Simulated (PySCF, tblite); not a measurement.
# C₃H₅BLi−: diradical character, part 4 of 4

tblite 0.8.0 and PySCF 2.14.0. Atoms count from 0.

## (17) Diradical character: TPSS/def2-SVP, geometry of multiplicity 1

Job settings and geometry (Å):

```
{"job": {"kind": "bs", "xc": "TPSS", "basis": "def2-SVP", "rks": true, "grid": 2}, "charge": -1, "high_spin_multiplicity": 3}
B      1.507226    -0.713445    -0.394771
Li     3.585028    -1.089494     0.054442
C      0.002377    -0.381564    -0.597193
C     -0.529597     0.983322    -0.181463
C     -0.778790    -0.185115     0.699422
H     -0.598281    -0.857148    -1.391393
H      0.211889     1.721251     0.139640
H     -1.376667     1.389813    -0.746724
H     -0.212253    -0.261139     1.632715
H     -1.793166    -0.597372     0.740366
```

Level: TPSS/def2-SVP high-spin, broken-symmetry and restricted single points, gas phase.

The program printed:

```text
high-spin state, multiplicity 3
final grid: 82544 points
cycle   1  E = -149.4925540921  dE = -1.533e-02  |g| = 5.517e-02  |ddm| = 5.116e-01
cycle   2  E = -149.4901074896  dE =  2.447e-03  |g| = 8.641e-02  |ddm| = 2.059e-01
cycle   3  E = -149.4942627270  dE = -4.155e-03  |g| = 4.851e-03  |ddm| = 1.019e-01
cycle   4  E = -149.4942773833  dE = -1.466e-05  |g| = 2.258e-03  |ddm| = 2.867e-02
cycle   5  E = -149.4942818855  dE = -4.502e-06  |g| = 1.178e-03  |ddm| = 9.442e-03
cycle   6  E = -149.4942836973  dE = -1.812e-06  |g| = 4.206e-04  |ddm| = 5.765e-03
cycle   7  E = -149.4942841875  dE = -4.903e-07  |g| = 2.629e-04  |ddm| = 3.155e-03
cycle   8  E = -149.4942846142  dE = -4.267e-07  |g| = 1.405e-04  |ddm| = 3.695e-03
cycle   9  E = -149.4942847914  dE = -1.772e-07  |g| = 6.320e-05  |ddm| = 3.080e-03
cycle  10  E = -149.4942848160  dE = -2.453e-08  |g| = 2.665e-05  |ddm| = 1.348e-03
cycle  11  E = -149.4942848178  dE = -1.841e-09  |g| = 2.004e-05  |ddm| = 2.762e-04
converged SCF energy = -149.4942848178

broken-symmetry state, M_S = 0, start: spins of the second site flipped
final grid: 82544 points
cycle   1  E = -149.3883998714  dE =  1.030e-01  |g| = 1.811e-01  |ddm| = 3.798e+00
cycle   2  E = -149.0014364897  dE =  3.870e-01  |g| = 6.617e-01  |ddm| = 4.485e+00
cycle   3  E = -149.2759193202  dE = -2.745e-01  |g| = 3.599e-01  |ddm| = 6.792e-01
cycle   4  E = -149.3432926704  dE = -6.737e-02  |g| = 2.717e-01  |ddm| = 2.994e-01
cycle   5  E = -149.3764363932  dE = -3.314e-02  |g| = 2.164e-01  |ddm| = 3.107e-01
cycle   6  E = -149.4197755138  dE = -4.334e-02  |g| = 1.477e-01  |ddm| = 3.723e+00
cycle   7  E = -149.4677015703  dE = -4.793e-02  |g| = 9.381e-02  |ddm| = 2.785e+00
cycle   8  E = -149.4793390356  dE = -1.164e-02  |g| = 7.415e-02  |ddm| = 7.995e-01
cycle   9  E = -149.4882628747  dE = -8.924e-03  |g| = 4.993e-02  |ddm| = 5.756e-01
cycle  10  E = -149.3991485071  dE =  8.911e-02  |g| = 1.588e-01  |ddm| = 3.484e+00
[... 15 cycles left out ...]
cycle  26  E = -149.3861086627  dE =  4.134e-03  |g| = 1.838e-01  |ddm| = 3.677e-01
cycle  27  E = -149.4376189453  dE = -5.151e-02  |g| = 1.412e-01  |ddm| = 1.760e+00
cycle  28  E = -149.4833406001  dE = -4.572e-02  |g| = 1.009e-01  |ddm| = 2.484e+00
cycle  29  E = -149.4903106409  dE = -6.970e-03  |g| = 4.805e-02  |ddm| = 1.753e-01
cycle  30  E = -149.4916793633  dE = -1.369e-03  |g| = 3.440e-02  |ddm| = 5.452e-02
cycle  31  E = -149.3901547414  dE =  1.015e-01  |g| = 1.752e-01  |ddm| = 3.513e+00
cycle  32  E = -149.4926848035  dE = -1.025e-01  |g| = 2.021e-02  |ddm| = 3.495e+00
cycle  33  E = -149.3905153572  dE =  1.022e-01  |g| = 1.774e-01  |ddm| = 3.749e+00
cycle  34  E = -149.3891152897  dE =  1.400e-03  |g| = 1.787e-01  |ddm| = 6.169e-02
cycle  35  E = -149.3872375980  dE =  1.878e-03  |g| = 1.818e-01  |ddm| = 1.048e-01
SCF not converged, last energy = -149.3872375980
restart with level shift 0.3
final grid: 82544 points
cycle   1  E = -149.4928593487  dE = -1.478e-03  |g| = 1.287e-02  |ddm| = 7.366e-02
cycle   2  E = -149.4931029878  dE = -2.436e-04  |g| = 5.538e-03  |ddm| = 5.283e-02
cycle   3  E = -149.4931700224  dE = -6.703e-05  |g| = 2.646e-03  |ddm| = 4.521e-02
cycle   4  E = -149.4931917155  dE = -2.169e-05  |g| = 1.801e-03  |ddm| = 3.424e-02
cycle   5  E = -149.4932015183  dE = -9.803e-06  |g| = 1.064e-03  |ddm| = 2.524e-02
cycle   6  E = -149.4932061894  dE = -4.671e-06  |g| = 8.139e-04  |ddm| = 1.995e-02
cycle   7  E = -149.4932090117  dE = -2.822e-06  |g| = 6.224e-04  |ddm| = 1.396e-02
cycle   8  E = -149.4932108538  dE = -1.842e-06  |g| = 5.133e-04  |ddm| = 1.088e-02
cycle   9  E = -149.4932121201  dE = -1.266e-06  |g| = 4.307e-04  |ddm| = 8.061e-03
cycle  10  E = -149.4932130409  dE = -9.207e-07  |g| = 3.738e-04  |ddm| = 5.945e-03
...
cycle  60  E = -149.4932205444  dE = -8.668e-08  |g| = 1.521e-04  |ddm| = 7.825e-04
cycle  61  E = -149.4932206353  dE = -9.096e-08  |g| = 1.311e-04  |ddm| = 9.425e-04
cycle  62  E = -149.4932206786  dE = -4.327e-08  |g| = 1.500e-04  |ddm| = 6.799e-04
cycle  63  E = -149.4932207667  dE = -8.805e-08  |g| = 1.236e-04  |ddm| = 9.184e-04
cycle  64  E = -149.4932208240  dE = -5.734e-08  |g| = 1.298e-04  |ddm| = 7.295e-04
cycle  65  E = -149.4932208755  dE = -5.149e-08  |g| = 1.358e-04  |ddm| = 6.712e-04
cycle  66  E = -149.4932209334  dE = -5.792e-08  |g| = 1.319e-04  |ddm| = 6.875e-04
cycle  67  E = -149.4932210005  dE = -6.711e-08  |g| = 1.228e-04  |ddm| = 7.669e-04
cycle  68  E = -149.4932210500  dE = -4.951e-08  |g| = 1.308e-04  |ddm| = 6.810e-04
cycle  69  E = -149.4932210905  dE = -4.046e-08  |g| = 1.417e-04  |ddm| = 6.278e-04
cycle  70  E = -149.4932211526  dE = -6.212e-08  |g| = 1.273e-04  |ddm| = 7.043e-04
SCF not converged, last energy = -149.4932211526

<S^2> high spin = 2.0041, broken symmetry = 1.0023
E(HS) - E(BS) = -233.45 cm-1
J_noodleman = 233.45 cm-1
J_unprojected = 116.72 cm-1
J_yamaguchi = 233.03 cm-1

restricted closed-shell singlet
final grid: 82544 points
cycle   1  E = -149.1010558054  dE =  2.722e-01  |g| = 7.753e-01  |ddm| = 1.016e+01
cycle   2  E = -148.1124919176  dE =  9.886e-01  |g| = 1.801e+00  |ddm| = 1.048e+01
cycle   3  E = -149.2675564944  dE = -1.155e+00  |g| = 5.412e-01  |ddm| = 2.313e+00
cycle   4  E = -149.3853381628  dE = -1.178e-01  |g| = 3.346e-01  |ddm| = 5.162e+00
cycle   5  E = -149.3665190794  dE =  1.882e-02  |g| = 3.261e-01  |ddm| = 5.115e+00
cycle   6  E = -149.4076765764  dE = -4.116e-02  |g| = 2.225e-01  |ddm| = 5.049e+00
cycle   7  E = -149.2990188093  dE =  1.087e-01  |g| = 4.707e-01  |ddm| = 5.054e+00
cycle   8  E = -149.2996512577  dE = -6.324e-04  |g| = 4.695e-01  |ddm| = 4.429e-03
cycle   9  E = -149.3129992434  dE = -1.335e-02  |g| = 4.452e-01  |ddm| = 8.937e-02
cycle  10  E = -149.4120092408  dE = -9.901e-02  |g| = 2.031e-01  |ddm| = 5.150e+00
[... 15 cycles left out ...]
cycle  26  E = -149.4141808400  dE = -5.224e-02  |g| = 2.000e-01  |ddm| = 5.506e+00
cycle  27  E = -149.4093417729  dE =  4.839e-03  |g| = 2.139e-01  |ddm| = 2.154e-01
cycle  28  E = -149.3205791636  dE =  8.876e-02  |g| = 4.307e-01  |ddm| = 5.654e+00
cycle  29  E = -149.3361098916  dE = -1.553e-02  |g| = 4.002e-01  |ddm| = 1.097e-01
cycle  30  E = -149.3377279667  dE = -1.618e-03  |g| = 3.951e-01  |ddm| = 8.060e-02
cycle  31  E = -149.3418091566  dE = -4.081e-03  |g| = 3.864e-01  |ddm| = 5.538e-02
cycle  32  E = -149.3429100982  dE = -1.101e-03  |g| = 3.843e-01  |ddm| = 1.708e-02
cycle  33  E = -149.3669134331  dE = -2.400e-02  |g| = 3.331e-01  |ddm| = 2.838e-01
cycle  34  E = -149.3449517095  dE =  2.196e-02  |g| = 3.804e-01  |ddm| = 3.099e-01
cycle  35  E = -149.3652321296  dE = -2.028e-02  |g| = 3.408e-01  |ddm| = 2.710e-01
SCF not converged, last energy = -149.3652321296
restart with level shift 0.3
final grid: 82544 points
cycle   1  E = -149.4155738063  dE = -4.230e-02  |g| = 2.367e-01  |ddm| = 1.085e+00
cycle   2  E = -149.4272100258  dE = -1.164e-02  |g| = 1.644e-01  |ddm| = 6.141e-01
cycle   3  E = -149.4361440841  dE = -8.934e-03  |g| = 5.043e-02  |ddm| = 1.959e-01
cycle   4  E = -149.4379390303  dE = -1.795e-03  |g| = 1.555e-02  |ddm| = 1.434e-01
cycle   5  E = -149.4382849811  dE = -3.460e-04  |g| = 1.203e-02  |ddm| = 8.849e-02
cycle   6  E = -149.4385546572  dE = -2.697e-04  |g| = 1.110e-02  |ddm| = 6.500e-02
cycle   7  E = -149.4388298835  dE = -2.752e-04  |g| = 1.029e-02  |ddm| = 6.484e-02
cycle   8  E = -149.4391392082  dE = -3.093e-04  |g| = 1.083e-02  |ddm| = 6.869e-02
cycle   9  E = -149.4395046890  dE = -3.655e-04  |g| = 1.266e-02  |ddm| = 7.686e-02
cycle  10  E = -149.4399652876  dE = -4.606e-04  |g| = 1.586e-02  |ddm| = 9.212e-02
...
cycle  60  E = -149.4714390768  dE =  6.383e-06  |g| = 9.616e-03  |ddm| = 4.353e-03
cycle  61  E = -149.4714344869  dE =  4.590e-06  |g| = 9.927e-03  |ddm| = 2.995e-03
cycle  62  E = -149.4714506376  dE = -1.615e-05  |g| = 8.420e-03  |ddm| = 1.402e-02
cycle  63  E = -149.4714705521  dE = -1.991e-05  |g| = 6.748e-03  |ddm| = 1.360e-02
cycle  64  E = -149.4714833500  dE = -1.280e-05  |g| = 5.750e-03  |ddm| = 1.039e-02
cycle  65  E = -149.4715041955  dE = -2.085e-05  |g| = 2.986e-03  |ddm| = 2.178e-02
cycle  66  E = -149.4715118645  dE = -7.669e-06  |g| = 2.065e-03  |ddm| = 1.018e-02
cycle  67  E = -149.4715156186  dE = -3.754e-06  |g| = 1.708e-03  |ddm| = 6.556e-03
cycle  68  E = -149.4715175179  dE = -1.899e-06  |g| = 1.711e-03  |ddm| = 4.951e-03
cycle  69  E = -149.4715176166  dE = -9.868e-08  |g| = 2.124e-03  |ddm| = 5.600e-03
cycle  70  E = -149.4715178590  dE = -2.423e-07  |g| = 2.281e-03  |ddm| = 3.663e-03
SCF not converged, last energy = -149.4715178590
```

Wall time 2.6 min (1 thread of Arm Neoverse V1, shared host).

Diagnosis: the SCF of the broken-symmetry state did not converge, so J is no result here.

## (18) Diradical character: CASSCF and SC-NEVPT2/ANO-RCC-VDZP, X2C (2,2), geometry of multiplicity 1

Settings changed since step 17:

```diff
@@ -1,2 +1,2 @@
-{"job": {"kind": "bs", "xc": "TPSS", "basis": "def2-SVP", "rks": true, "grid": 2}, "charge": -1, "high_spin_multiplicity": 3}
+{"job": {"kind": "cas", "basis": "ANO-RCC-VDZP", "active": "magnetic", "x2c": true, "max": 8, "thr": 0.005, "xc": "PBE"}, "charge": -1, "high_spin_multiplicity": 3}
 B      1.507226    -0.713445    -0.394771
```

With the program's defaults for keys left out, this is: CASSCF and SC-NEVPT2/ANO-RCC-VDZP spin states, scalar X2C, gas phase.

The program printed:

```text
start orbitals: natural orbitals of the high-spin PBE determinant (converged)
active space: 2 electrons in 2 orbitals, 15 closed; orbitals optimised for multiplicities 3 1
macro   0  E = -148.5462538151  dE =  0.000e+00  |g| = 8.074e-01
macro   1  E = -148.5851573955  dE = -3.890e-02  |g| = 1.560e-01
macro   2  E = -148.5946071394  dE = -9.450e-03  |g| = 1.660e-01
macro   3  E = -148.5970272646  dE = -2.420e-03  |g| = 8.172e-02
macro   4  E = -148.5982565344  dE = -1.229e-03  |g| = 3.105e-02
macro   5  E = -148.5986370629  dE = -3.805e-04  |g| = 3.179e-02
macro   6  E = -148.5989011638  dE = -2.641e-04  |g| = 1.433e-02
macro   7  E = -148.5989614310  dE = -6.027e-05  |g| = 6.009e-03
macro   8  E = -148.5989776501  dE = -1.622e-05  |g| = 3.438e-03
macro   9  E = -148.5989805727  dE = -2.923e-06  |g| = 1.579e-03
macro  10  E = -148.5989813556  dE = -7.829e-07  |g| = 7.331e-04
macro  11  E = -148.5989816343  dE = -2.788e-07  |g| = 5.767e-04
macro  12  E = -148.5989818869  dE = -2.525e-07  |g| = 5.266e-04
macro  13  E = -148.5989822675  dE = -3.806e-07  |g| = 6.654e-04
macro  14  E = -148.5989826900  dE = -4.225e-07  |g| = 7.660e-04
macro  15  E = -148.5989828661  dE = -1.762e-07  |g| = 3.024e-04
macro  16  E = -148.5989829486  dE = -8.246e-08  |g| = 1.695e-04
CASSCF converged, mean energy = -148.5989829486
2S+1 = 3  root 0  E(CAS) = -148.60040362  E(NEVPT2) = -149.12422862  occupations 1.000 1.000
2S+1 = 1  root 0  E(CAS) = -148.59756227  E(NEVPT2) = -149.12147167  occupations 1.052 0.948
2S+1 = 1  root 1  E(CAS) = -148.43763551  E(NEVPT2) = -149.14525798  occupations 1.972 0.028
2S+1 = 1  root 2  E(CAS) = -148.42460671  E(NEVPT2) = -149.00005909  occupations 1.972 0.028
D(spin-spin) = -0.0361 cm-1, E/D = 0.118
D(spin-orbit) = -0.0000 cm-1, D(total) = -0.0361 cm-1, E/D = 0.118
```

It took 44 s on 1 thread of Arm Neoverse V1, shared host.

J and the spin gap of this run are not to be taken as properties: root 1 of multiplicity 1 falls 13 kcal/mol below the states compared once NEVPT2 is added, so the orbitals were not made for the lowest state.

## (19) Diradical character: CASSCF and SC-NEVPT2/def2-SVP (2,2), geometry of multiplicity 1

Settings changed since step 18:

```diff
@@ -1,2 +1,2 @@
-{"job": {"kind": "cas", "basis": "ANO-RCC-VDZP", "active": "magnetic", "x2c": true, "max": 8, "thr": 0.005, "xc": "PBE"}, "charge": -1, "high_spin_multiplicity": 3}
+{"job": {"kind": "cas", "basis": "def2-SVP", "active": "natural", "max": 6, "thr": 0.006, "orbitals": "low", "fc": false}, "charge": -1, "high_spin_multiplicity": 3}
 B      1.507226    -0.713445    -0.394771
```

Method: CASSCF and SC-NEVPT2/def2-SVP spin states, gas phase.

The program printed:

```text
start orbitals: natural orbitals of the high-spin HF determinant (converged)
active space: 2 electrons in 2 orbitals, 15 closed; orbitals optimised for multiplicities 1
macro   0  E = -148.3980054223  dE =  0.000e+00  |g| = 4.972e-02
macro   1  E = -148.3990643096  dE = -1.059e-03  |g| = 1.152e-02
macro   2  E = -148.3991595085  dE = -9.520e-05  |g| = 4.046e-03
macro   3  E = -148.3991669571  dE = -7.449e-06  |g| = 1.330e-03
macro   4  E = -148.3991681699  dE = -1.213e-06  |g| = 7.303e-04
macro   5  E = -148.3991686995  dE = -5.296e-07  |g| = 5.826e-04
macro   6  E = -148.3991689870  dE = -2.875e-07  |g| = 4.207e-04
macro   7  E = -148.3991691402  dE = -1.532e-07  |g| = 2.756e-04
macro   8  E = -148.3991692619  dE = -1.217e-07  |g| = 2.741e-04
macro   9  E = -148.3991694063  dE = -1.444e-07  |g| = 3.435e-04
macro  10  E = -148.3991695568  dE = -1.504e-07  |g| = 3.506e-04
macro  11  E = -148.3991696696  dE = -1.129e-07  |g| = 2.520e-04
macro  12  E = -148.3991697236  dE = -5.397e-08  |g| = 1.378e-04
CASSCF converged, mean energy = -148.3991697236
2S+1 = 3  root 0  E(CAS) = -148.40170328  E(NEVPT2) = -148.90065080  occupations 1.000 1.000
2S+1 = 1  root 0  E(CAS) = -148.39916972  E(NEVPT2) = -148.89768642  occupations 1.029 0.971
2S+1 = 1  root 1  E(CAS) = -148.28658089  E(NEVPT2) = -148.83320412  occupations 1.999 0.001
2S+1 = 1  root 2  E(CAS) = -148.22209474  E(NEVPT2) = -148.85871355  occupations 1.999 0.001
D(spin-spin) = -0.0196 cm-1, E/D = 0.215
D(spin-orbit) = 0.0001 cm-1, D(total) = -0.0197 cm-1, E/D = 0.217
```

It took 2.4 s on 1 thread of Arm Neoverse V1, shared host.

J and the spin gap of this run are not to be taken as properties: the orbitals were optimised for multiplicity 1 alone, so the other state lies too high.

## (20) Diradical character: B3LPY/def2-SVP, geometry of multiplicity 1

Settings changed since step 19:

```diff
@@ -1,2 +1,2 @@
-{"job": {"kind": "cas", "basis": "def2-SVP", "active": "natural", "max": 6, "thr": 0.006, "orbitals": "low", "fc": false}, "charge": -1, "high_spin_multiplicity": 3}
+{"job": {"kind": "bs", "xc": "B3LPY", "basis": "def2-SVP", "rks": true, "grid": 1}, "charge": -1, "high_spin_multiplicity": 3}
 B      1.507226    -0.713445    -0.394771
```

Level: B3LPY/def2-SVP high-spin, broken-symmetry and restricted single points, gas phase.

The program printed:

```text
KeyError: "LibXCFunctional: name 'B3LPY' not found."
```

It took 0.1 s on 1 thread of Arm Neoverse V1, shared host.

Why it failed: No functional is called B3LPY: the name is misspelt. Cure: type the name correctly.

## (21) The levels compared

J for H = −2J S1·S2; the gap is low spin less high spin (projected; unprojected where the broken-symmetry state collapsed; or NEVPT2):

| step | level | geometry | J (cm⁻¹) | gap (kcal/mol) | time |
| --- | --- | --- | --- | --- | --- |
| 5 | CASSCF and SC-NEVPT2/def2-SVP (2,2) | geometry of multiplicity 3 | 365 | 2.1 | 2.3 s |
| 7 | HF/def2-SVP | geometry of multiplicity 3 | 394 | 2.3 | 1.5 s |
| 8 | BP86/def2-SVP | geometry of multiplicity 3 | 282 | 1.6 | 33 s |
| 13 | CASSCF and SC-NEVPT2/def2-SVP (2,2) | geometry of multiplicity 1 | 365 | 2.1 | 2.3 s |
| 15 | HF/def2-SVP | geometry of multiplicity 1 | 394 | 2.3 | 1.5 s |
| 16 | BP86/def2-SVP | geometry of multiplicity 1 | 282 | 1.6 | 32 s |

CASSCF times leave out a start SCF that an earlier step had already made.

## (22) Results

What follows sums up all 4 parts.

```
                                                                                             quantity                                          value
                 J (CASSCF) (step 5, CASSCF and SC-NEVPT2/def2-SVP (2,2), geometry of multiplicity 3)                                       361 cm⁻¹
                 J (NEVPT2) (step 5, CASSCF and SC-NEVPT2/def2-SVP (2,2), geometry of multiplicity 3)                                       365 cm⁻¹
low less high spin (NEVPT2) (step 5, CASSCF and SC-NEVPT2/def2-SVP (2,2), geometry of multiplicity 3)                                   2.1 kcal/mol
         diradical index y0 (step 5, CASSCF and SC-NEVPT2/def2-SVP (2,2), geometry of multiplicity 3)                                           0.98
                                                                       J (geometry of multiplicity 3)  282 (BP86/def2-SVP) to 394 cm⁻¹ (HF/def2-SVP)
                                                                       J (geometry of multiplicity 1)  282 (BP86/def2-SVP) to 394 cm⁻¹ (HF/def2-SVP)
                relaxed multiplicity 1 less 3 (PBE0-D3(BJ)/def2-SVP, unprojected, ⟨S²⟩ 1.00 and 2.00)                                   0.9 kcal/mol
                                                                                                 runs             4 failed, 0 ended on unsound input
```

In words: Step 6 is set aside for J and the spin gap: the orbitals were optimised for multiplicity 1 alone, so the other state lies too high. Step 10 is set aside for J and the spin gap: root 1 of multiplicity 1 falls 13 kcal/mol below the states compared once NEVPT2 is added, so the orbitals were not made for the lowest state. The levels (geometry of multiplicity 3) with a meaningful J put the high-spin state lower (ferromagnetic coupling), from 282 to 394 cm⁻¹. The levels (geometry of multiplicity 1) with a meaningful J put the high-spin state lower (ferromagnetic coupling), from 282 to 394 cm⁻¹.
